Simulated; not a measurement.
# Cd3C4: from a guess to a relaxed structure

The task: take a trial cell of Cd3C4 to zero force and stress.

Program: an electronic-structure code. Level of theory: DFT PBE, scalar-relativistic, plane waves, PAW. These are calculated values, not measurements.

**1. The system as given**

The structure is cubic, space group Pm-3m (No. 221). The conventional cell has a = 4.638 Å, b = 4.638 Å, c = 4.638 Å, α = 90.00°, β = 90.00°, γ = 90.00°. Around Cd (site symmetry 4/mmm) lie 6 C at 2.32 Å. C (site symmetry m-3m) has 6 Cd at 2.32 Å as nearest neighbours. Around C (site symmetry 4/mmm) lie 4 Cd at 2.32 Å.

Coordinates:

```
CELL_PARAMETERS angstrom
4.63812 0.00000 0.00000
0.00000 4.63812 0.00000
0.00000 0.00000 4.63812
ATOMIC_POSITIONS crystal
Cd 0.50000 0.50000 0.00000
Cd 0.00000 0.50000 0.50000
Cd 0.50000 0.00000 0.50000
C 0.50000 0.50000 0.50000
C 0.50000 0.00000 0.00000
C 0.00000 0.50000 0.00000
C 0.00000 0.00000 0.50000
```

The cell is invented: species swapped into a database cell of W3N4 (Pm-3m, No. 221), with Cd on the W sites and C on the N sites. Its size is a rough estimate.

**2. A first look at the guess**

Input file input.yaml:

```yaml
crystal:
  lattice:
    - [4.63812377, 0.0, 0.0]
    - [0.0, 4.63812377, 0.0]
    - [0.0, 0.0, 4.63812377]
  atoms:
    - { symbol: Cd, position: [0.5, 0.5, 0.0] }
    - { symbol: Cd, position: [0.0, 0.5, 0.5] }
    - { symbol: Cd, position: [0.5, 0.0, 0.5] }
    - { symbol: C, position: [0.5, 0.5, 0.5] }
    - { symbol: C, position: [0.5, 0.0, 0.0] }
    - { symbol: C, position: [0.0, 0.5, 0.0] }
    - { symbol: C, position: [0.0, 0.0, 0.5] }
basis:
  ecutwfc: 420
kpoints:
  mp_grid: { grid: [4, 4, 4] }
hamiltonian:
  xc: pbe
scf:
  occupations: { method: gaussian, width: 0.1 }
  lower_state_search: "off"
output:
  forces: true
  stress: true
  eigenvalues: true
```

Run with:

```bash
$ dft run input.yaml --threads 1 --pin off --max-ram 2048MiB --backend cpu --events-out ev --progress --plain --runs-dir out
```

Log, shortened:

```text
Warning: RAYON_NUM_THREADS=1 ignored (pool sized by the plan → 1); use --threads N
[...]
Pseudopotentials: kind: paw
Pseudopotential: Cd, paw, valence charge 20, recommended cutoff 420 eV (normal), Cd.paw
Pseudopotential: C, paw, valence charge 4, recommended cutoff 420 eV (normal), C.paw
Functional definition: PBE
[...]
Crystal: 7 atoms, lattice volume = 99.776 Å³
Basis set: ecut = 420 eV, 1935 PW (Γ), exchange–correlation on 64×64×64 points (8 copies of the dense FFT grid, shifted against one another)
Bands: 46, of which v1, the nominal top of the filled ones, is band 38 counted from 1 (37 counted from 0)
Symmetry: 48 space group operations
Space group: Pm-3m (ITA 221), of the structure as read, at distance tolerance 4.6e-5 Å
k-points: 10 of 64
[...]
SCF iter   1: F=—  HF=-25748.655852 eV  |F-HF|=—  |Δ(HF+E_count)|=         —  Δρ=4.37e-3  dr2=4.22e-2  ethr=1.77e-3  ⟨swp⟩=6.9  Hψ=1614  notcnv=0
[...]
SCF iter   7: F=-25748.649604 eV  HF=-25748.649604 eV  |F-HF|=3.63e-9  |Δ(HF+E_count)|=   1.35e-8  Δρ=1.58e-6  dr2=4.83e-9  ethr=1.32e-10  ⟨swp⟩=8.9  Hψ=1602  notcnv=0
[...]
SCF converged after 7 iterations
Free energy (F): -25748.649604 eV
[...]
E sigma→0 (E₀):  -25748.646030 eV
Entropy (-TS):   -0.007149 eV (-1.021 meV/atom)
Fermi energy:    11.007505 eV
[...]
--- Forces (eV/Å), atoms counted from 1 ---
  atom   1  Cd     0.00000000    -0.00000000    -0.00000000
  atom   2  Cd     0.00000000     0.00000000     0.00000000
  atom   3  Cd     0.00000000    -0.00000000     0.00000000
  atom   4  C      0.00000000     0.00000000     0.00000000
  atom   5  C     -0.00000000    -0.00000000     0.00000000
  atom   6  C      0.00000000     0.00000000    -0.00000000
  atom   7  C      0.00000000     0.00000000    -0.00000000
[...]
--- Stress (GPa, compression-positive) ---
        5.646778       0.000000       0.000000
        0.000000       5.646778       0.000000
       -0.000000       0.000000       5.646778
  P = ⅓ Tr σ = 5.6468 GPa (56.468 kbar)
--- Band table (eV; the first three rows and the last of 10) ---
[...]
```

Wall time 2.4 s (1 thread of Arm Neoverse V1, shared host); peak memory 0.34 GiB.

From the probe: pressure 5.6 GPa, largest force 0.00 eV/Å, gap on this mesh none (metal). A guess like this is first relaxed loosely on the coarse mesh.

**3. Spin check on a coarse mesh**

input.yaml, as its differences from that of step 2:

```diff
@@ -9,6 +9,6 @@
     - { symbol: Cd, position: [0.5, 0.0, 0.5] }
-    - { symbol: C, position: [0.5, 0.5, 0.5] }
-    - { symbol: C, position: [0.5, 0.0, 0.0] }
-    - { symbol: C, position: [0.0, 0.5, 0.0] }
-    - { symbol: C, position: [0.0, 0.0, 0.5] }
+    - { symbol: C, position: [0.5, 0.5, 0.5], spin: 1.0 }
+    - { symbol: C, position: [0.5, 0.0, 0.0], spin: 1.0 }
+    - { symbol: C, position: [0.0, 0.5, 0.0], spin: 1.0 }
+    - { symbol: C, position: [0.0, 0.0, 0.5], spin: 1.0 }
 basis:
@@ -26 +26,4 @@
   eigenvalues: true
+  populations: true
+magnetization:
+  spin_polarized: true
```

Run with:

```bash
$ dft run input.yaml --threads 1 --pin off --max-ram 2048MiB --backend cpu --events-out ev --progress --plain --runs-dir out
```

Log, shortened:

```text
[...]
SCF converged after 20 iterations
Magnetization: -0.0000 μB (38.0000 up, 38.0000 down)
Absolute magnetization: 0.0000 μB (∫|ρ↑−ρ↓|, with the PAW one-centre terms)
Spin contamination: 0.0000 ħ² per cell (⟨S²⟩ above its minimum at these occupations)
Per-site moments (μB) at R_I (Å): [(3.610214635108518e-8, 0.9566130275625), (3.610214621205693e-8, 0.9566130275625), (3.6102146308275194e-8, 0.9566130275625), (-3.720702970499729e-7, 0.9566130275625), (-1.2208936215155163e-7, 0.9566130275625), (-1.2208936213185322e-7, 0.9566130275625), [...]
Free energy (F): -25748.649604 eV
[...]
E sigma→0 (E₀):  -25748.646030 eV
Entropy (-TS):   -0.007149 eV (-1.021 meV/atom)
Fermi energy:    11.007525 eV
[...]
--- Forces (eV/Å), atoms counted from 1 ---
  atom   1  Cd     0.00000000    -0.00000000     0.00000000
  atom   2  Cd     0.00000000     0.00000000     0.00000000
  atom   3  Cd    -0.00000000    -0.00000000    -0.00000000
  atom   4  C      0.00000000     0.00000000     0.00000000
  atom   5  C     -0.00000000    -0.00000000    -0.00000000
  atom   6  C     -0.00000000     0.00000000     0.00000000
  atom   7  C      0.00000000     0.00000000     0.00000000
[...]
--- Stress (GPa, compression-positive) ---
        5.646844       0.000000      -0.000000
        0.000000       5.646844       0.000000
        0.000000       0.000000       5.646844
  P = ⅓ Tr σ = 5.6468 GPa (56.468 kbar)
--- Band table (eV; the first three rows and the last of 20) ---
[...]
--- Löwdin populations: 7 sites ---
  site symbol       q [e]    m [muB]
     0     Cd     18.4793     0.0000
     1     Cd     18.4793     0.0000
     2     Cd     18.4793     0.0000
     3      C      5.3092    -0.0000
     4      C      4.9370    -0.0000
     5      C      4.9370    -0.0000
     6      C      4.9370    -0.0000
  spilling = 0.005815 (of n_electrons = 76.000000)
```

Run time: 11 s. Hardware: 1 thread of Arm Neoverse V1, shared host; peak memory 0.36 GiB.

Site by site:

| atom | Löwdin electrons |
| --- | --- |
| Cd1 | 18.48 |
| Cd2 | 18.48 |
| Cd3 | 18.48 |
| C4 | 5.31 |
| C5 | 4.94 |
| C6 | 4.94 |
| C7 | 4.94 |

The Löwdin counts miss 0.44 of the 76 electrons, which the atomic orbitals do not span, so they are no charges.

The same cell is solved with trial moments on C. The largest site moment that stays is 0.00 μB and the cell's total 0.00 μB. The workflow keeps spin only above 0.25 μB on a site, so the next run goes without spin.

**4. Coarse relaxation**

Input file input.yaml:

```yaml
crystal:
  lattice:
    - [4.63812377, 0.0, 0.0]
    - [0.0, 4.63812377, 0.0]
    - [0.0, 0.0, 4.63812377]
  atoms:
    - { symbol: Cd, position: [0.5, 0.5, 0.0] }
    - { symbol: Cd, position: [0.0, 0.5, 0.5] }
    - { symbol: Cd, position: [0.5, 0.0, 0.5] }
    - { symbol: C, position: [0.5, 0.5, 0.5] }
    - { symbol: C, position: [0.5, 0.0, 0.0] }
    - { symbol: C, position: [0.0, 0.5, 0.0] }
    - { symbol: C, position: [0.0, 0.0, 0.5] }
basis:
  ecutwfc: 420
kpoints:
  mp_grid: { grid: [4, 4, 4] }
hamiltonian:
  xc: pbe
scf:
  occupations: { method: gaussian, width: 0.1 }
  lower_state_search: "off"
output:
  forces: true
  stress: true
  eigenvalues: true
relax:
  adjacent_minimum: "off"
  f_tol: 0.04
  max_steps: 70
  cell: { stress_tol: 0.4 }
```

Run with:

```bash
$ dft run input.yaml --threads 1 --pin off --max-ram 2048MiB --backend cpu --events-out ev --progress --plain --runs-dir out
```

Log, shortened:

```text
Warning: RAYON_NUM_THREADS=1 ignored (pool sized by the plan → 1); use --threads N
[...]
[... 4 set-up lines as earlier in the session ...]
[...]
Crystal: 7 atoms, lattice volume = 99.776 Å³
Basis set: ecut = 420 eV, 1935 PW (Γ), exchange–correlation on 64×64×64 points (8 copies of the dense FFT grid, shifted against one another)
Bands: 46, of which v1, the nominal top of the filled ones, is band 38 counted from 1 (37 counted from 0)
[... 2 set-up lines as earlier in the session ...]
k-points: 10 of 64
[...]
SCF iter   1: F=—  HF=-25748.655852 eV  |F-HF|=—  |Δ(HF+E_count)|=         —  Δρ=4.37e-3  dr2=4.22e-2  ethr=1.77e-3  ⟨swp⟩=6.9  Hψ=1614  notcnv=0
[...]
  P = ⅓ Tr σ = -0.1562 GPa (-1.562 kbar)
--- Band table (eV; the first three rows and the last of 10) ---
[...]
--- Relaxed structure (2 steps of the walk, 2 accepted, 1 SCFs on fresh bases) ---
  F+E_penalty+E_count = -25748.74192895 eV   max|allowed force component| = 4.044e-29 eV/Å   (the final SCF, on the basis selected at the relaxed cell)
  cell:  # Å, volume = 105.4462 Å³
    - [4.724367656281525, 1.2839532962581572e-34, -2.5679065925163143e-34]
    - [1.2839532962581572e-34, 4.724367656281525, 1.2839532962581572e-34]
    - [-2.5679065925163143e-34, 1.2839532962581572e-34, 4.724367656281525]
  atoms:
    - { symbol: Cd, position: [0.5, 0.5, 1.0041122007649523e-37] }
    - { symbol: Cd, position: [-1.0813516008237989e-37, 0.5, 0.5] }
    - { symbol: Cd, position: [0.5, 1.8537456014122114e-37, 0.5] }
    - { symbol: C, position: [0.5, 0.5, 0.5] }
    - { symbol: C, position: [0.5, 1.5834077012062616e-37, -7.723940005881987e-39] }
    - { symbol: C, position: [-5.406758004119021e-37, 0.5, -3.475773002647963e-38] }
    - { symbol: C, position: [-8.650812806590391e-37, 1.5834077012062616e-37, 0.5] }
```

Wall time 8.3 s (1 thread of Arm Neoverse V1, shared host); peak memory 0.36 GiB.

Step by step:

| step | energy from step 1 (eV/cell) | largest force component (eV/Å) | pressure (GPa) | volume (Å³) |
| --- | --- | --- | --- | --- |
| 1 | 0.0000 | 0.0000 | 5.65 | 99.78 |
| 2 | -0.0826 | 0.0000 | -0.26 | 105.45 |
| 3 | -0.0923 | 0.0000 | -0.16 | 105.45 |

Step 1 is the start. Step 3 repeats the geometry before it on a plane-wave basis chosen anew for that cell, so its energy need not be comparable with the rows above.

|  | before | after | change |
| --- | --- | --- | --- |
| a (Å) | 4.638 | 4.724 | +1.9 % |
| b (Å) | 4.638 | 4.724 | +1.9 % |
| c (Å) | 4.638 | 4.724 | +1.9 % |
| volume (Å³/atom) | 14.25 | 15.06 | +5.7 % |
| shortest distance (Å) | 2.319 | 2.362 | +1.9 % |
| space group (0.01 Å) | Pm-3m | Pm-3m | same |

Forces and stress were held to the start's 48 operations: a distortion of lower symmetry was not tested.

**5. Spin check on a coarse mesh**

Input file input.yaml:

```yaml
crystal:
  lattice:
    - [4.7243676563, 0.0, 0.0]
    - [0.0, 4.7243676563, 0.0]
    - [0.0, 0.0, 4.7243676563]
  atoms:
    - { symbol: Cd, position: [0.5, 0.5, 0.0] }
    - { symbol: Cd, position: [0.0, 0.5, 0.5] }
    - { symbol: Cd, position: [0.5, 0.0, 0.5] }
    - { symbol: C, position: [0.5, 0.5, 0.5], spin: 1.0 }
    - { symbol: C, position: [0.5, 0.0, 0.0], spin: 1.0 }
    - { symbol: C, position: [0.0, 0.5, 0.0], spin: 1.0 }
    - { symbol: C, position: [0.0, 0.0, 0.5], spin: 1.0 }
basis:
  ecutwfc: 420
kpoints:
  mp_grid: { grid: [4, 4, 4] }
hamiltonian:
  xc: pbe
scf:
  occupations: { method: gaussian, width: 0.1 }
  lower_state_search: "off"
output:
  forces: true
  stress: true
  eigenvalues: true
  populations: true
magnetization:
  spin_polarized: true
```

Run with:

```bash
$ dft run input.yaml --threads 1 --pin off --max-ram 2048MiB --backend cpu --events-out ev --progress --plain --runs-dir out
```

Log, shortened:

```text
[...]
SCF converged after 20 iterations
Magnetization: -0.0000 μB (38.0000 up, 38.0000 down)
Absolute magnetization: 0.0000 μB (∫|ρ↑−ρ↓|, with the PAW one-centre terms)
Spin contamination: 0.0000 ħ² per cell (⟨S²⟩ above its minimum at these occupations)
[...]
Free energy (F): -25748.741929 eV
[...]
E sigma→0 (E₀):  -25748.738301 eV
Entropy (-TS):   -0.007256 eV (-1.037 meV/atom)
Fermi energy:    10.100916 eV
[...]
--- Forces (eV/Å), atoms counted from 1 ---
  atom   1  Cd     0.00000000    -0.00000000    -0.00000000
  atom   2  Cd     0.00000000    -0.00000000     0.00000000
  atom   3  Cd     0.00000000    -0.00000000    -0.00000000
  atom   4  C     -0.00000000    -0.00000000     0.00000000
  atom   5  C     -0.00000000     0.00000000    -0.00000000
  atom   6  C      0.00000000    -0.00000000    -0.00000000
  atom   7  C      0.00000000     0.00000000    -0.00000000
[...]
--- Stress (GPa, compression-positive) ---
       -0.156189      -0.000000       0.000000
        0.000000      -0.156189       0.000000
        0.000000       0.000000      -0.156189
  P = ⅓ Tr σ = -0.1562 GPa (-1.562 kbar)
--- Band table (eV; the first three rows and the last of 20) ---
[...]
--- Löwdin populations: 7 sites ---
  site symbol       q [e]    m [muB]
     0     Cd     18.5119    -0.0000
     1     Cd     18.5119    -0.0000
     2     Cd     18.5119    -0.0000
     3      C      5.2810     0.0000
     4      C      4.9140    -0.0000
     5      C      4.9140    -0.0000
     6      C      4.9140    -0.0000
  spilling = 0.005805 (of n_electrons = 76.000000)
```

Run time: 12 s. Hardware: 1 thread of Arm Neoverse V1, shared host; peak memory 0.37 GiB.

Site by site:

| atom | Löwdin electrons |
| --- | --- |
| Cd1 | 18.51 |
| Cd2 | 18.51 |
| Cd3 | 18.51 |
| C4 | 5.28 |
| C5 | 4.91 |
| C6 | 4.91 |
| C7 | 4.91 |

The Löwdin counts miss 0.44 of the 76 electrons, which the atomic orbitals do not span, so they are no charges.

The same cell is solved with trial moments on C. The largest site moment that stays is 0.00 μB and the cell's total 0.00 μB. The workflow keeps spin only above 0.25 μB on a site, so the next run goes without spin.

**6. Relaxation on the finer mesh**

The end of the coarse run is made exact in the group found at a tolerance of 0.06 Å and reduced to its primitive cell.

Input file input.yaml:

```yaml
crystal:
  lattice:
    - [4.7243676563, 0.0, 0.0]
    - [0.0, 4.7243676563, 0.0]
    - [0.0, 0.0, 4.7243676563]
  atoms:
    - { symbol: Cd, position: [0.5, 0.5, 0.0] }
    - { symbol: Cd, position: [0.0, 0.5, 0.5] }
    - { symbol: Cd, position: [0.5, 0.0, 0.5] }
    - { symbol: C, position: [0.5, 0.5, 0.5] }
    - { symbol: C, position: [0.5, 0.0, 0.0] }
    - { symbol: C, position: [0.0, 0.5, 0.0] }
    - { symbol: C, position: [0.0, 0.0, 0.5] }
basis:
  ecutwfc: 420
kpoints:
  mp_grid: { grid: [8, 8, 8] }
hamiltonian:
  xc: pbe
scf:
  occupations: { method: gaussian, width: 0.1 }
output:
  forces: true
  stress: true
  eigenvalues: true
relax:
  adjacent_minimum: "off"
  f_tol: 0.01
  max_steps: 80
  cell: { stress_tol: 0.05 }
```

Run with:

```bash
$ dft run input.yaml --threads 1 --pin off --max-ram 2048MiB --backend cpu --events-out ev --progress --plain --runs-dir out
```

Log, shortened:

```text
Warning: RAYON_NUM_THREADS=1 ignored (pool sized by the plan → 1); use --threads N
[...]
[... 4 set-up lines as earlier in the session ...]
[...]
Crystal: 7 atoms, lattice volume = 105.446 Å³
Basis set: ecut = 420 eV, 2103 PW (Γ), exchange–correlation on 64×64×64 points (8 copies of the dense FFT grid, shifted against one another)
Bands: 46, of which v1, the nominal top of the filled ones, is band 38 counted from 1 (37 counted from 0)
[... 1 set-up line as earlier in the session ...]
Space group: Pm-3m (ITA 221), of the structure as read, at distance tolerance 4.7e-5 Å
k-points: 35 of 512
[...]
SCF iter   1: F=—  HF=-25748.743390 eV  |F-HF|=—  |Δ(HF+E_count)|=         —  Δρ=5.05e-3  dr2=5.92e-2  ethr=1.77e-3  ⟨swp⟩=6.7  Hψ=5563  notcnv=0
[...]
  P = ⅓ Tr σ = 0.0391 GPa (0.391 kbar)
--- Band table (eV; the first three rows and the last of 35) ---
[...]
--- Relaxed structure (2 steps of the walk, 2 accepted, 1 SCFs on fresh bases) ---
  F+E_penalty+E_count = -25748.73779603 eV   max|allowed force component| = 1.456e-29 eV/Å   (the final SCF, on the basis selected at the relaxed cell)
  cell:  # Å, volume = 104.7613 Å³
    - [4.7141167161670205, 1.2839532962581572e-34, 1.2839532962581572e-34]
    - [2.5679065925163143e-34, 4.7141167161670205, -1.6049416203226965e-35]
    - [1.2839532962581572e-34, -1.6049416203226965e-35, 4.7141167161670205]
  atoms:
    - { symbol: Cd, position: [0.5, 0.5, 1.3103317856102673e-35] }
    - { symbol: Cd, position: [1.6451943530440017e-34, 0.5, 0.5] }
    - { symbol: Cd, position: [0.5, -7.328151838042606e-35, 0.5] }
    - { symbol: C, position: [0.5, 0.5, 0.5] }
    - { symbol: C, position: [0.5, -5.289857949315524e-35, 1.310331785610267e-35] }
    - { symbol: C, position: [-1.3443033504223853e-34, 0.5, -7.27962103116815e-36] }
    - { symbol: C, position: [-1.004587702301205e-34, 2.8633176055928056e-35, 0.5] }
```

Run time: 27 s. Hardware: 1 thread of Arm Neoverse V1, shared host; peak memory 0.42 GiB.

Step by step:

| step | energy from step 1 (eV/cell) | largest force component (eV/Å) | pressure (GPa) | volume (Å³) |
| --- | --- | --- | --- | --- |
| 1 | 0.0000 | 0.0000 | -0.54 | 105.45 |
| 2 | -0.0020 | 0.0000 | 0.05 | 104.76 |
| 3 | -0.0011 | 0.0000 | 0.04 | 104.76 |

Step 1 is the start. Step 3 repeats the geometry before it on a plane-wave basis chosen anew for that cell, so its energy need not be comparable with the rows above.

|  | before | after | change |
| --- | --- | --- | --- |
| a (Å) | 4.724 | 4.714 | -0.2 % |
| b (Å) | 4.724 | 4.714 | -0.2 % |
| c (Å) | 4.724 | 4.714 | -0.2 % |
| volume (Å³/atom) | 15.06 | 14.97 | -0.6 % |
| shortest distance (Å) | 2.362 | 2.357 | -0.2 % |
| space group (0.01 Å) | Pm-3m | Pm-3m | same |

Forces and stress were held to the start's 48 operations: a distortion of lower symmetry was not tested.

**7. Changed: xc rpbe, ecutwfc left out**

input.yaml, as its differences from that of step 6:

```diff
@@ -13,4 +13,2 @@
     - { symbol: C, position: [0.0, 0.0, 0.5] }
-basis:
-  ecutwfc: 420
 kpoints:
@@ -18,3 +16,3 @@
 hamiltonian:
-  xc: pbe
+  xc: rpbe
 scf:
@@ -23,4 +21,4 @@
   forces: true
+  eigenvalues: true
   stress: true
-  eigenvalues: true
 relax:
```

Run with:

```bash
$ dft run input.yaml --threads 1 --pin off --max-ram 2048MiB --backend cpu --events-out ev --progress --plain --runs-dir out
```

Log, shortened:

```text
Warning: RAYON_NUM_THREADS=1 ignored (pool sized by the plan → 1); use --threads N
[...]
[... 3 set-up lines as earlier in the session ...]
Functional definition: RPBE
[...]
Crystal: 7 atoms, lattice volume = 105.446 Å³
Basis set: ecut = 420 eV, 2103 PW (Γ), exchange–correlation on 64×64×64 points (8 copies of the dense FFT grid, shifted against one another)
Bands: 46, of which v1, the nominal top of the filled ones, is band 38 counted from 1 (37 counted from 0)
[... 2 set-up lines as earlier in the session ...]
k-points: 35 of 512
[...]
SCF iter   1: F=—  HF=-25778.727807 eV  |F-HF|=—  |Δ(HF+E_count)|=         —  Δρ=5.83e-3  dr2=6.32e-2  ethr=1.77e-3  ⟨swp⟩=6.7  Hψ=5568  notcnv=0
[...]
       -0.000000      -0.000000       0.037286
  P = ⅓ Tr σ = 0.0373 GPa (0.373 kbar)
--- Band table (eV; the first three rows and the last of 35) ---
[...]
--- Relaxed structure (3 steps of the walk, 3 accepted, 1 SCFs on fresh bases) ---
  F+E_penalty+E_count = -25778.74683103 eV   max|allowed force component| = 1.397e-29 eV/Å   (the final SCF, on the basis selected at the relaxed cell)
  cell:  # Å, volume = 108.6173 Å³
    - [4.771258635631158, -1.2839532962581573e-33, -1.2839532962581572e-34]
    - [-1.2839532962581573e-33, 4.771258635631158, 0.0]
    - [3.209883240645393e-34, 0.0, 4.771258635631158]
  atoms:
    - { symbol: Cd, position: [0.5, 0.5, -6.988436189921955e-35] }
    - { symbol: Cd, position: [-6.988436190024271e-35, 0.5, 0.5] }
    - { symbol: Cd, position: [0.5, 2.1353555024756104e-34, 0.5] }
    - { symbol: C, position: [0.5, 0.5, 0.5] }
    - { symbol: C, position: [0.5, 7.764929099919398e-35, -4.2707110049549834e-35] }
    - { symbol: C, position: [-4.231886359451334e-34, 0.5, 1.1647393649826666e-35] }
    - { symbol: C, position: [6.600189734929848e-35, -3.0283223489663315e-34, 0.5] }
```

Run time: 36 s. Hardware: 1 thread of Arm Neoverse V1, shared host; peak memory 0.42 GiB.

| run | ending | energy change | pressure (GPa) | gap (eV) | force (eV/Å) | cycles | time |
| --- | --- | --- | --- | --- | --- | --- | --- |
| step 6 | converged | - | 0.0 | 0.00 | 0.00 | - | 27 s |
| variant | converged | not comparable | 0.0 | 0.00 | 0.00 | - | 36 s |

A change of functional puts the total energy on another scale; the final volume goes from 104.76 to 108.62 Å³.

**8. What came out**

| quantity | value |
| --- | --- |
| symmetry at the end (tolerance 0.05 Å) | space group Pm-3m (No. 221) |
| conventional cell | a = 4.714 Å, b = 4.714 Å, c = 4.714 Å, α = 90.00°, β = 90.00°, γ = 90.00° |
| volume | 14.97 Å³/atom |
| energy over the elements | +2.63 eV/atom |
| gap on the mesh | none (metal) |

In words: The space group Pm-3m (No. 221) is kept, and the volume per atom grows by 5.0 % from the first guess. With a positive formation energy it can't be a ground state. No finished test with a distortion of lower symmetry is shown, so the end may be a saddle point. Other magnetic orders were not searched.
